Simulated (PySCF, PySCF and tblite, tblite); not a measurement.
# 1-hepten-3-one (C₇H₁₂O): a path driven as rotation about a bond, and NMR exchange

Aim: the barrier and rate of rotation about a bond in 1-hepten-3-one (C₇H₁₂O) (`C=CC(=O)CCCC`), and what it does to NMR lines.

Programs: PySCF 2.14.0 with density-fitted response routines of our own, and tblite 0.8.0. All values are computed, except where a source is named. Atoms count from 0 throughout.

### Step 1. The starting structure

20 atoms, charge 0, multiplicity 1; geometry from: force field or distance geometry start.

Bonds of the start (Å): C0–C1 1.35, C0–H8 1.09, C0–H9 1.07, C1–C2 1.49, C1–H10 1.07, C2–C4 1.52, C2–O3 1.22, C4–C5 1.53, C4–H11 1.10, C4–H12 1.09, C5–C6 1.52, C5–H13 1.10, C5–H14 1.11, C6–C7 1.52, C6–H15 1.09, C6–H16 1.09, C7–H17 1.08, C7–H18 1.10, C7–H19 1.10.

### Step 2. GFN2-xTB relaxation, start minimum

Job settings and geometry (Å):

```
{"job": {"xc": "GFN2-xTB", "basis": "xTB", "kind": "relax"}, "charge": 0, "multiplicity": 1}
C      4.090900    -0.271000     0.454100
C      2.946100    -0.168900    -0.263200
C      1.630200    -0.119500     0.427000
O      1.529100    -0.146300     1.639100
C      0.416600    -0.011000    -0.488800
C     -0.905200     0.043600     0.272200
C     -2.094000     0.154400    -0.675800
C     -3.401900     0.209600     0.096100
H      4.075600    -0.309300     1.542700
H      5.043600    -0.311100    -0.033000
H      2.960500    -0.137500    -1.337600
H      0.525500     0.895200    -1.098800
H      0.415000    -0.877300    -1.153600
H     -0.996700    -0.854900     0.893900
H     -0.896200     0.910700     0.961100
H     -2.111800    -0.707200    -1.339900
H     -1.999900     1.055500    -1.286300
H     -3.440500     1.067100     0.758400
H     -4.249400     0.284400    -0.598800
H     -3.542800    -0.696000     0.701600
```

On the command line:

```console
> OMP_NUM_THREADS=1 python ens_run.py task.json out
```

One launch serves the whole session.

Standard output:

```text
step      E/eV     max force
  0    -683.81792    1.583
  1    -683.84176    1.192
  2    -683.85694    0.200
  3    -683.85957    0.162
  4    -683.86239    0.223
  5    -683.86335    0.187
  6    -683.86462    0.155
  7    -683.86661    0.089
  8    -683.86723    0.080
  9    -683.86803    0.076
 10    -683.86854    0.066
 11    -683.86895    0.047
 12    -683.86914    0.023
 13    -683.86924    0.028
 14    -683.86931    0.026
 15    -683.86937    0.018
 16    -683.86941    0.015
 17    -683.86945    0.014
 18    -683.86948    0.014
 19    -683.86951    0.014
 20    -683.86953    0.011
 21    -683.86955    0.010
 22    -683.86957    0.011
 23    -683.86960    0.012
 24    -683.86961    0.011
 25    -683.86963    0.008
 26    -683.86963    0.005
 27    -683.86964    0.005
 28    -683.86964    0.006
 29    -683.86964    0.005
 30    -683.86965    0.005
 31    -683.86965    0.005
 32    -683.86965    0.006
 33    -683.86966    0.006
 34    -683.86966    0.006
 35    -683.86967    0.006
 36    -683.86967    0.004
 37    -683.86967    0.004
 38    -683.86967    0.004
 39    -683.86968    0.004
 40    -683.86968    0.004
 41    -683.86968    0.002
```

Relaxing gained 0.052 eV and moved the atoms by 0.03 Å on average (rms).

### Step 3. Relaxed scan, rotation

Job settings and geometry (Å):

```
{"job": {"xc": "GFN2-xTB", "basis": "xTB", "coordinate": [["t", [0, 1, 2, 3], 0.25], ["t", [0, 1, 2, 4], 0.25], ["t", [10, 1, 2, 3], 0.25], ["t", [10, 1, 2, 4], 0.25]], "kind": "drive"}, "charge": 0, "multiplicity": 1}
C      4.065967    -0.267544     0.432017
C      2.928009    -0.172562    -0.243228
C      1.619625    -0.114888     0.452640
O      1.518506    -0.148889     1.656994
C      0.429865    -0.010337    -0.477060
C     -0.896732     0.045930     0.272528
C     -2.089945     0.152096    -0.672397
C     -3.406368     0.206368     0.092726
H      4.048991    -0.304263     1.509696
H      5.028234    -0.311164    -0.049380
H      2.907732    -0.133434    -1.323277
H      0.560081     0.884810    -1.092444
H      0.452165    -0.871167    -1.151903
H     -0.993386    -0.850237     0.888356
H     -0.884813     0.903058     0.948481
H     -2.097915    -0.708146    -1.346544
H     -1.989867     1.051597    -1.285075
H     -3.424998     1.067957     0.756346
H     -4.246995     0.281932    -0.593222
H     -3.533305    -0.690437     0.694943
```

Standard output:

```text
point  coordinate     E/eV
  0    -75.100     -683.85978
  1    -60.200     -683.83169
  2    -45.300     -683.78955
  3    -30.200     -683.74454
  4    -15.100     -683.72822
  5      0.100     -683.72018
  6     15.300     -683.73037
  7     30.400     -683.76553
  8     45.200     -683.78612
  9     60.100     -683.79315
 10     75.200     -683.82091
 11     90.100     -683.82720
```

The highest point is number 5, 3.2 kcal/mol above the first.

### Step 4. Nudged elastic band, leg 1

The job, as its differences from that of step 3:

```diff
@@ -1,2 +1,2 @@
-{"job": {"xc": "GFN2-xTB", "basis": "xTB", "coordinate": [["t", [0, 1, 2, 3], 0.25], ["t", [0, 1, 2, 4], 0.25], ["t", [10, 1, 2, 3], 0.25], ["t", [10, 1, 2, 4], 0.25]], "kind": "drive"}, "charge": 0, "multiplicity": 1}
+{"job": {"xc": "GFN2-xTB", "basis": "xTB", "kind": "neb"}, "charge": 0, "multiplicity": 1}
 C      4.065967    -0.267544     0.432017
```

Standard output:

```text
image   E - E0 / eV
  0       0.0000
  1       0.0717
  2       0.1439
  3       0.1342
  4       0.0824
  5       0.0590
  6       0.0357
```

The highest point is number 2, 3.3 kcal/mol above the first.

### Step 5. Saddle search, leg 1

Job settings and geometry (Å):

```
{"job": {"xc": "GFN2-xTB", "basis": "xTB", "kind": "saddle"}, "charge": 0, "multiplicity": 1}
C      3.799059    -0.725524     0.234842
C      2.967768     0.249241    -0.081774
C      1.635380     0.438527     0.561282
O      1.484856     0.879115     1.671140
C      0.492287     0.029645    -0.345817
C     -0.860112     0.083816     0.356085
C     -2.018704     0.016493    -0.633407
C     -3.363820     0.089885     0.077284
H      3.559018    -1.440149     1.004281
H      4.742943    -0.856564    -0.266866
H      3.202827     0.961532    -0.861411
H      0.498927     0.708152    -1.204009
H      0.700336    -0.972059    -0.730418
H     -0.931437    -0.741389     1.067212
H     -0.919413     1.012801     0.926753
H     -1.956460    -0.910386    -1.209180
H     -1.935932     0.848561    -1.336842
H     -3.420280     0.990523     0.684777
H     -4.178526     0.108162    -0.642679
H     -3.498716    -0.770382     0.728746
```

Standard output:

```text
step      E/eV     max force
  0    -683.72581   0.0452
  1    -683.72525   0.0787
  2    -683.72259   0.1780
  3    -683.72463   0.0466
  4    -683.72377   0.0594
  5    -683.72341   0.0677
  6    -683.72325   0.0522
  7    -683.72321   0.0943
  8    -683.72342   0.0332
  9    -683.72368   0.0398
 10    -683.72415   0.0455
 11    -683.72479   0.0355
 12    -683.72632   0.0410
 13    -683.72725   0.0677
 14    -683.72743   0.1624
 15    -683.72751   0.0099
 16    -683.72773   0.0194
 17    -683.72779   0.0240
 18    -683.72780   0.0022
lowest wavenumbers (cm-1): -92.8 35.2 63.1 109.5 114.3 226.9
```

Point group C1; 1 imaginary mode, 93i cm⁻¹, carried by C0, H8, H10, O3. Steps downhill from it reached both ends.

### Step 6. Shieldings, start: PBE0/pcSseg-1

Job settings and geometry (Å):

```
{"job": {"kind": "nmr", "xc": "PBE0", "basis": "pcSseg-1", "pop": false}, "charge": 0, "multiplicity": 1}
C      4.065967    -0.267544     0.432017
C      2.928009    -0.172562    -0.243228
C      1.619625    -0.114888     0.452640
O      1.518506    -0.148889     1.656994
C      0.429865    -0.010337    -0.477060
C     -0.896732     0.045930     0.272528
C     -2.089945     0.152096    -0.672397
C     -3.406368     0.206368     0.092726
H      4.048991    -0.304263     1.509696
H      5.028234    -0.311164    -0.049380
H      2.907732    -0.133434    -1.323277
H      0.560081     0.884810    -1.092444
H      0.452165    -0.871167    -1.151903
H     -0.993386    -0.850237     0.888356
H     -0.884813     0.903058     0.948481
H     -2.097915    -0.708146    -1.346544
H     -1.989867     1.051597    -1.285075
H     -3.424998     1.067957     0.756346
H     -4.246995     0.281932    -0.593222
H     -3.533305    -0.690437     0.694943
```

Standard output:

```text
coarse grid: 16128 points
cycle   1  E = -348.5083747270  dE =  9.233e-01  |g| = 8.267e-01  |ddm| = 3.895e+00
cycle   2  E = -348.1209556700  dE =  3.874e-01  |g| = 1.631e+00  |ddm| = 2.678e+00
cycle   3  E = -348.6449668764  dE = -5.240e-01  |g| = 2.020e-01  |ddm| = 2.104e+00
cycle   4  E = -348.6542645572  dE = -9.298e-03  |g| = 5.497e-02  |ddm| = 2.084e-01
cycle   5  E = -348.6549210112  dE = -6.565e-04  |g| = 1.431e-02  |ddm| = 5.388e-02
cycle   6  E = -348.6549647170  dE = -4.371e-05  |g| = 5.288e-03  |ddm| = 1.330e-02
cycle   7  E = -348.6549707951  dE = -6.078e-06  |g| = 1.930e-03  |ddm| = 4.937e-03
final grid: 154128 points
cycle   8  E = -348.7151766214  dE = -2.655e-05  |g| = 1.447e-02  |ddm| = 3.289e-02
cycle   9  E = -348.7150873561  dE =  8.927e-05  |g| = 2.593e-02  |ddm| = 3.342e-02
cycle  10  E = -348.7152195106  dE = -1.322e-04  |g| = 3.398e-03  |ddm| = 2.359e-02
cycle  11  E = -348.7152219143  dE = -2.404e-06  |g| = 3.697e-04  |ddm| = 2.893e-03
cycle  12  E = -348.7152219394  dE = -2.506e-08  |g| = 2.084e-04  |ddm| = 5.036e-04
cycle  13  E = -348.7152219500  dE = -1.060e-08  |g| = 4.491e-05  |ddm| = 1.996e-04
cycle  14  E = -348.7152219505  dE = -5.041e-10  |g| = 9.374e-06  |ddm| = 4.306e-05
converged SCF energy = -348.7152219505

GIAO shielding tensors (ppm)
atom      isotropic    diamagn.    paramagn.     s11        s22        s33       span
  0 C       50.095     250.615    -200.520    -67.342     39.117    178.510    245.852
  1 C       46.270     258.458    -212.188    -68.158     64.396    142.571    210.729
  2 C      -15.429     250.382    -265.811   -105.089    -42.011    100.813    205.902
  3 O     -282.505     403.244    -685.749   -866.649   -387.696    406.830   1273.479
  4 C      136.593     256.221    -119.627    116.229    119.405    174.146     57.918
  5 C      156.535     249.648     -93.113    143.686    153.658    172.261     28.575
  6 C      159.662     247.475     -87.813    149.547    157.793    171.646     22.099
  7 C      169.654     244.357     -74.703    157.993    163.454    187.514     29.521
  8 H       24.741      30.406      -5.666     22.027     23.668     28.526      6.498
  9 H       25.732      26.149      -0.417     23.384     25.399     28.413      5.028
 10 H       25.085      31.828      -6.743     20.989     24.066     30.200      9.210
 11 H       29.275      34.442      -5.167     25.457     29.215     33.154      7.697
 12 H       29.274      34.442      -5.168     25.457     29.212     33.153      7.696
 13 H       30.143      34.503      -4.360     25.595     30.577     34.257      8.661
 14 H       30.139      34.501      -4.363     25.590     30.573     34.254      8.663
 15 H       30.489      31.956      -1.467     25.481     30.463     35.524     10.043
 16 H       30.490      31.957      -1.467     25.485     30.460     35.524     10.040
 17 H       30.690      28.703       1.987     26.647     28.878     36.545      9.898
 18 H       30.433      26.381       4.052     25.673     27.790     37.836     12.163
 19 H       30.691      28.705       1.986     26.649     28.879     36.546      9.896
```

Wall time 75 s (1 thread of Intel Xeon at 2.50GHz, shared host); peak memory 0.81 GiB.

Key values: HOMO -7.29 eV, LUMO -1.57 eV; dipole 2.61 D.

### Step 7. Shieldings, saddle of leg 1: PBE0/pcSseg-1

Job settings and geometry (Å):

```
{"job": {"kind": "nmr", "xc": "PBE0", "basis": "pcSseg-1", "pop": false}, "charge": 0, "multiplicity": 1}
C      3.735087    -0.793435     0.032590
C      2.988619     0.294419     0.033504
C      1.641121     0.381597     0.673037
O      1.480084     0.667879     1.831135
C      0.507587     0.086657    -0.287187
C     -0.865661     0.233664     0.360070
C     -1.994968    -0.080132    -0.616972
C     -3.362011     0.068725     0.039061
H      3.407035    -1.703395     0.507614
H      4.704576    -0.821041    -0.436042
H      3.324557     1.210621    -0.435089
H      0.604517     0.757221    -1.145478
H      0.651312    -0.931281    -0.661190
H     -0.925659    -0.435503     1.220381
H     -0.974968     1.253473     0.734126
H     -1.880245    -1.101578    -0.988183
H     -1.929725     0.592924    -1.475542
H     -3.502771     1.085327     0.399234
H     -4.154681    -0.157695    -0.670291
H     -3.453807    -0.608446     0.885221
```

Standard output:

```text
coarse grid: 16128 points
cycle   1  E = -348.4992225237  dE =  9.306e-01  |g| = 8.298e-01  |ddm| = 3.870e+00
cycle   2  E = -348.1225300609  dE =  3.767e-01  |g| = 1.629e+00  |ddm| = 2.318e+00
cycle   3  E = -348.6365239140  dE = -5.140e-01  |g| = 2.039e-01  |ddm| = 1.785e+00
cycle   4  E = -348.6461152540  dE = -9.591e-03  |g| = 5.332e-02  |ddm| = 2.044e-01
cycle   5  E = -348.6467193616  dE = -6.041e-04  |g| = 1.454e-02  |ddm| = 5.139e-02
cycle   6  E = -348.6467648486  dE = -4.549e-05  |g| = 5.184e-03  |ddm| = 1.319e-02
cycle   7  E = -348.6467706067  dE = -5.758e-06  |g| = 1.786e-03  |ddm| = 4.543e-03
final grid: 154128 points
cycle   8  E = -348.7055997140  dE = -3.183e-05  |g| = 1.392e-02  |ddm| = 3.302e-02
cycle   9  E = -348.7055205733  dE =  7.914e-05  |g| = 2.471e-02  |ddm| = 2.990e-02
cycle  10  E = -348.7056388923  dE = -1.183e-04  |g| = 3.347e-03  |ddm| = 2.092e-02
cycle  11  E = -348.7056412217  dE = -2.329e-06  |g| = 3.554e-04  |ddm| = 2.593e-03
cycle  12  E = -348.7056412448  dE = -2.304e-08  |g| = 2.004e-04  |ddm| = 4.956e-04
cycle  13  E = -348.7056412547  dE = -9.938e-09  |g| = 4.358e-05  |ddm| = 1.754e-04
cycle  14  E = -348.7056412552  dE = -4.623e-10  |g| = 1.022e-05  |ddm| = 4.213e-05
converged SCF energy = -348.7056412552

GIAO shielding tensors (ppm)
atom      isotropic    diamagn.    paramagn.     s11        s22        s33       span
  0 C       64.534     251.817    -187.283    -48.792     68.762    173.632    222.424
  1 C       35.887     262.492    -226.606    -83.303     51.652    139.312    222.615
  2 C      -26.649     248.190    -274.839   -112.616    -62.161     94.831    207.447
  3 O     -343.823     402.518    -746.342   -979.674   -418.558    366.761   1346.435
  4 C      136.549     257.074    -120.525    108.196    123.052    178.398     70.201
  5 C      156.881     250.669     -93.788    144.946    153.808    171.891     26.945
  6 C      159.674     247.811     -88.137    149.527    157.782    171.712     22.185
  7 C      169.684     244.529     -74.846    158.073    163.415    187.562     29.489
  8 H       26.340      31.170      -4.830     22.656     26.157     30.208      7.552
  9 H       26.187      26.404      -0.217     23.542     25.931     29.087      5.545
 10 H       24.939      29.727      -4.788     21.929     25.764     27.123      5.194
 11 H       29.196      34.954      -5.758     25.357     29.061     33.170      7.813
 12 H       29.270      35.392      -6.122     25.401     28.833     33.576      8.175
 13 H       30.163      34.883      -4.720     25.643     30.592     34.254      8.611
 14 H       30.334      34.604      -4.270     25.953     30.580     34.469      8.515
 15 H       30.499      32.561      -2.062     25.518     30.546     35.432      9.914
 16 H       30.496      32.319      -1.823     25.439     30.535     35.515     10.077
 17 H       30.708      28.691       2.017     26.656     28.886     36.582      9.926
 18 H       30.431      26.711       3.721     25.698     27.743     37.854     12.156
 19 H       30.698      28.884       1.813     26.609     28.922     36.562      9.953
```

It took 70 s on 1 thread of Intel Xeon at 2.50GHz, shared host; peak memory 0.91 GiB.

In short: HOMO -7.28 eV, LUMO -0.49 eV; dipole 2.75 D.

### Step 8. Shieldings, end: PBE0/pcSseg-1

Job settings and geometry (Å):

```
{"job": {"kind": "nmr", "xc": "PBE0", "basis": "pcSseg-1", "pop": false}, "charge": 0, "multiplicity": 1}
C      3.450826    -0.556117    -0.619339
C      3.049643     0.223817     0.375079
C      1.646576     0.537985     0.734212
O      1.403884     1.264718     1.671337
C      0.559430    -0.084289    -0.115287
C     -0.836679     0.315100     0.353853
C     -1.929060    -0.308530    -0.510036
C     -3.319927     0.096397    -0.038018
H      2.765454    -1.053164    -1.285126
H      4.497758    -0.728937    -0.807257
H      3.774085     0.704075     1.020693
H      0.711071     0.228874    -1.151373
H      0.672206    -1.170726    -0.077294
H     -0.965524     0.004374     1.392346
H     -0.922778     1.403011     0.328167
H     -1.839128    -1.397344    -0.478927
H     -1.794010     0.005053    -1.548344
H     -3.436466     1.176892    -0.080486
H     -4.084818    -0.357096    -0.664316
H     -3.481716    -0.223717     0.988727
```

Standard output:

```text
coarse grid: 16128 points
cycle   1  E = -348.5078193116  dE =  9.224e-01  |g| = 8.215e-01  |ddm| = 3.924e+00
cycle   2  E = -348.1301465531  dE =  3.777e-01  |g| = 1.608e+00  |ddm| = 2.580e+00
cycle   3  E = -348.6433117194  dE = -5.132e-01  |g| = 2.052e-01  |ddm| = 2.031e+00
cycle   4  E = -348.6529658588  dE = -9.654e-03  |g| = 5.582e-02  |ddm| = 2.106e-01
cycle   5  E = -348.6536267309  dE = -6.609e-04  |g| = 1.598e-02  |ddm| = 6.021e-02
cycle   6  E = -348.6536817996  dE = -5.507e-05  |g| = 6.304e-03  |ddm| = 1.832e-02
cycle   7  E = -348.6536911725  dE = -9.373e-06  |g| = 1.836e-03  |ddm| = 6.403e-03
final grid: 154128 points
cycle   8  E = -348.7145169300  dE = -4.502e-05  |g| = 1.460e-02  |ddm| = 4.503e-02
cycle   9  E = -348.7144269885  dE =  8.994e-05  |g| = 2.612e-02  |ddm| = 3.207e-02
cycle  10  E = -348.7145601884  dE = -1.332e-04  |g| = 3.746e-03  |ddm| = 2.285e-02
cycle  11  E = -348.7145631611  dE = -2.973e-06  |g| = 2.770e-04  |ddm| = 3.248e-03
cycle  12  E = -348.7145631739  dE = -1.278e-08  |g| = 1.600e-04  |ddm| = 3.786e-04
cycle  13  E = -348.7145631796  dE = -5.751e-09  |g| = 5.499e-05  |ddm| = 1.597e-04
cycle  14  E = -348.7145631804  dE = -7.749e-10  |g| = 1.517e-05  |ddm| = 6.556e-05
converged SCF energy = -348.7145631804

GIAO shielding tensors (ppm)
atom      isotropic    diamagn.    paramagn.     s11        s22        s33       span
  0 C       52.108     257.539    -205.431    -70.653     55.975    171.001    241.654
  1 C       39.533     254.641    -215.108    -65.763     51.144    133.218    198.981
  2 C      -17.715     249.950    -267.665   -105.428    -47.724    100.008    205.436
  3 O     -349.113     403.167    -752.280   -996.713   -408.332    357.707   1354.420
  4 C      145.248     257.009    -111.761    124.109    137.100    174.536     50.427
  5 C      157.009     249.363     -92.354    144.824    153.613    172.588     27.764
  6 C      159.475     247.704     -88.230    149.291    157.509    171.623     22.332
  7 C      169.692     244.447     -74.755    158.006    163.517    187.554     29.547
  8 H       25.343      34.018      -8.674     22.672     24.448     28.910      6.238
  9 H       25.372      26.073      -0.702     23.449     24.910     27.755      4.306
 10 H       25.267      28.481      -3.214     23.506     23.830     28.464      4.959
 11 H       29.112      35.621      -6.509     24.634     29.255     33.446      8.813
 12 H       29.097      35.653      -6.556     24.621     29.226     33.443      8.822
 13 H       30.167      34.310      -4.144     25.587     30.402     34.510      8.924
 14 H       30.158      34.304      -4.146     25.557     30.421     34.497      8.940
 15 H       30.463      32.459      -1.995     25.401     30.548     35.441     10.040
 16 H       30.470      32.442      -1.971     25.409     30.559     35.443     10.035
 17 H       30.677      28.689       1.988     26.624     28.840     36.568      9.944
 18 H       30.419      26.746       3.674     25.643     27.799     37.817     12.174
 19 H       30.678      28.705       1.973     26.626     28.837     36.570      9.944
```

It took 74 s on 1 thread of Intel Xeon at 2.50GHz, shared host; peak memory 1 GiB.

This run: HOMO -7.33 eV, LUMO -1.65 eV; dipole 3.08 D.

[end of part 1 of 2]
